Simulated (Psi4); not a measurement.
**B2PLYP/def2-SVP (Cholesky decomposition, core potential, density fitting for correlation, cholesky tolerance 0.001, sweep point 6) run of InH5S (In(H2S)H3)**

What is the vertical ionisation energy of InH5S (In(H2S)H3) at B2PLYP/def2-SVP (Cholesky decomposition, core potential, density fitting for correlation, cholesky tolerance 0.001, sweep point 6)? 

Program for the calculation: Psi4 1.11.

2 further runs of the same task are left out: 2 set aside as unsound or not needed.

## Step 1: The molecule

InH5S: 7 atoms, total charge 0, spin state singlet. As SMILES, `[H][In]([H])([H])<-[SH2]`. The shape comes from GFN2-xTB, which is rough for such elements, and wasn't checked as a minimum.

Bond lengths: In1–S2 2.712 Å, S2–H3 1.332 Å, S2–H4 1.332 Å, In1–H5 1.691 Å, In1–H6 1.705 Å, In1–H7 1.691 Å. Angles: In1–S2–H3 91.0°, In1–S2–H4 90.7°, S2–In1–H5 98.1°, S2–In1–H6 91.1°, S2–In1–H7 97.7°, H3–S2–H4 92.4°, H5–In1–H6 118.3°, H5–In1–H7 120.5°, H6–In1–H7 118.3°.

## Step 2: The energy at B2PLYP/def2-SVP (Cholesky decomposition, core potential, density fitting for correlation, cholesky tolerance 0.001, sweep point 6)

input.inp reads:

```
memory 1600 MB

molecule m {
  0 1
  In     0.25620907    -0.42464036    -2.07900109
  S      0.27888578    -0.48760603     3.04640859
  H      0.96207847     1.93458822     3.11591272
  H     -2.17095517     0.09021553     3.09423756
  H      3.41634137    -0.34243727    -2.54052890
  H     -1.36230356     2.36066477    -2.10215024
  H     -1.38027486    -3.13078486    -2.53487862
  units au
  symmetry c1
}

set globals {
  basis def2-SVP
  reference rks
  puream true
  scf_type cd
  dft_radial_points 99
  dft_spherical_points 590
  num_frozen_docc 9
  cholesky_tolerance 0.001
}

energy("b2plyp")
print_variables()
```

Run with:

```
$ psi4 -i input.inp -o input.out -n 1
```

input.out:

```text
[...]
    !!!  WARNING: ECP capability is in beta. Please check occupations closely.  !!!
[...]
  Running in c1 symmetry.
[...]
  Nuclear repulsion =  114.580463974920491
[...]
  Multiplicity = 1
[...]
  Nalpha       = 21
  Nbeta        = 21
[...]
    Number of basis functions: 69
[...]
   @RKS iter   1:  -590.58069377707852   -1.02433e+00   4.08338e-03 ADIIS/DIIS
[...]
   @RKS iter   7:  -590.63643758639591   -5.33601e-09   3.10402e-07 DIIS
[...]
    Orbital Energies [Eh]
    ---------------------
    Doubly Occupied:
       1A    -90.196913     2A     -8.426231     3A     -6.277605
       4A     -6.275292     5A     -6.271667     6A     -4.941110
       7A     -3.287470     8A     -3.278772     9A     -3.278723
      10A     -0.905069    11A     -0.849945    12A     -0.845412
      13A     -0.844866    14A     -0.842290    15A     -0.841403
      16A     -0.556817    17A     -0.494824    18A     -0.466372
      19A     -0.362354    20A     -0.318801    21A     -0.315088
[...]
  @RKS Final Energy:  -590.63643758639591
   => Energetics <=
    Nuclear Repulsion Energy =            114.5804639749204910
    One-Electron Energy =               -1115.6441908772710576
    Two-Electron Energy =                 431.6030398492488303
    DFT Exchange-Correlation Energy =     -21.1757505332941633
    Empirical Dispersion Energy =           0.0000000000000000
    VV10 Nonlocal Energy =                  0.0000000000000000
    Total Energy =                       -590.6364375863959140
[...]
 Multipole Moments:
 ------------------------------------------------------------------------------------
     Multipole            Electronic (a.u.)      Nuclear  (a.u.)        Total (a.u.)
 ------------------------------------------------------------------------------------
 L = 1.  Multiply by 2.5417464519 to convert [e a0] to [Debye]
 Dipole X            :          0.9191429           -1.1477356           -0.2285927
 Dipole Y            :         -1.3541529            1.7387936            0.3846407
 Dipole Z            :        -42.2645313           43.5021359            1.2376046
 Magnitude           :                                                    1.3160047
[...]
```

It took 8.4 s on 1 thread of Intel Xeon Platinum 8488C (Sapphire Rapids), shared host; peak memory 0.9 GiB.

## Step 3: The doublet cation at the same level

job.inp reads:

```
memory 1600 MB

molecule {
  1 2
  In     0.25620907    -0.42464036    -2.07900109
  S      0.27888578    -0.48760603     3.04640859
  H      0.96207847     1.93458822     3.11591272
  H     -2.17095517     0.09021553     3.09423756
  H      3.41634137    -0.34243727    -2.54052890
  H     -1.36230356     2.36066477    -2.10215024
  H     -1.38027486    -3.13078486    -2.53487862
  units bohr
  symmetry c1
}

set {
  basis                def2-SVP
  reference            uks
  puream               true
  scf_type             cd
  dft_radial_points    99
  dft_spherical_points 590
  num_frozen_docc      9
  cholesky_tolerance   0.001
  maxiter              150
}

E, wfn = energy("b2plyp", return_wfn=True)
```

Run with:

```
$ psi4 -i job.inp -o job.out -n 1
```

job.out:

```text
[...]
    !!!  WARNING: ECP capability is in beta. Please check occupations closely.  !!!
[...]
  Running in c1 symmetry.
[...]
  Nuclear repulsion =  114.580463974920491
[...]
  Multiplicity = 2
[...]
  Nalpha       = 21
  Nbeta        = 20
[...]
    Number of basis functions: 69
[...]
   @UKS iter   1:  -590.21514432014339   -6.58779e-01   3.48615e-03 ADIIS/DIIS
[...]
   @UKS iter  21:  -590.28247483101120   -5.44424e-07   3.94659e-07 DIIS
[...]
   @S^2 Observed:                7.674372919E-01
[...]
    Orbital Energies [Eh]
    ---------------------
    Alpha Occupied:
       1A    -90.379749     2A     -8.608513     3A     -6.459328
       4A     -6.457248     5A     -6.454668     6A     -5.200520
       7A     -3.547087     8A     -3.540964     9A     -3.535001
      10A     -1.121341    11A     -1.106665    12A     -1.105641
      13A     -1.104003    14A     -1.094532    15A     -1.074913
      16A     -0.770338    17A     -0.730324    18A     -0.660605
      19A     -0.618867    20A     -0.556955    21A     -0.553164
    Alpha Virtual:
      22A     -0.169813    23A     -0.123196    24A     -0.111528
      25A     -0.103961    26A     -0.083790    27A     -0.076934
[...]
  @UKS Final Energy:  -590.28247483101120
   => Energetics <=
    Nuclear Repulsion Energy =            114.5804639749204910
    One-Electron Energy =               -1106.2082336400380882
    Two-Electron Energy =                 422.3831763306545213
    DFT Exchange-Correlation Energy =     -21.0378814965481098
    Empirical Dispersion Energy =           0.0000000000000000
    VV10 Nonlocal Energy =                  0.0000000000000000
    Total Energy =                       -590.2824748310113137
[...]
 Multipole Moments:
 ------------------------------------------------------------------------------------
     Multipole            Electronic (a.u.)      Nuclear  (a.u.)        Total (a.u.)
 ------------------------------------------------------------------------------------
 L = 1.  Multiply by 2.5417464519 to convert [e a0] to [Debye]
 Dipole X            :          0.4841108           -1.1477356           -0.6636248
 Dipole Y            :         -0.6845437            1.7387936            1.0542499
 Dipole Z            :        -42.8697717           43.5021359            0.6323642
 Magnitude           :                                                    1.3970415
[...]
```

Run time: 23 s. Hardware: 1 thread of Intel Xeon Platinum 8488C (Sapphire Rapids), shared host; peak memory 0.9 GiB.

## Step 4: Summary of results

Level: B2PLYP/def2-SVP (Cholesky decomposition, core potential, density fitting for correlation, cholesky tolerance 0.001, sweep point 6), 9 core orbitals frozen.

```
                                                                quantity          value
                                             singlet InH5S: total energy  -590.72178 Eh
                        singlet InH5S: HOMO energy (SCF part's orbitals)       -8.57 eV
                        singlet InH5S: LUMO energy (SCF part's orbitals)        0.67 eV
                      singlet InH5S: HOMO–LUMO gap (SCF part's orbitals)        9.25 eV
                                            doublet cation: total energy  -590.36330 Eh
doublet cation: HOMO energy (SCF part's orbitals) (highest over α and β)      -14.25 eV
 doublet cation: LUMO energy (SCF part's orbitals) (lowest over α and β)      -10.71 eV
                                                    doublet cation: ⟨S²⟩          0.767
                      vertical ionisation energy (to the doublet cation)       9.755 eV
```

What this shows: The vertical ionisation energy comes to 9.75 eV (225 kcal/mol). −ε(HOMO) before ionisation, 8.57 eV, is 1.18 eV below this ionisation energy.
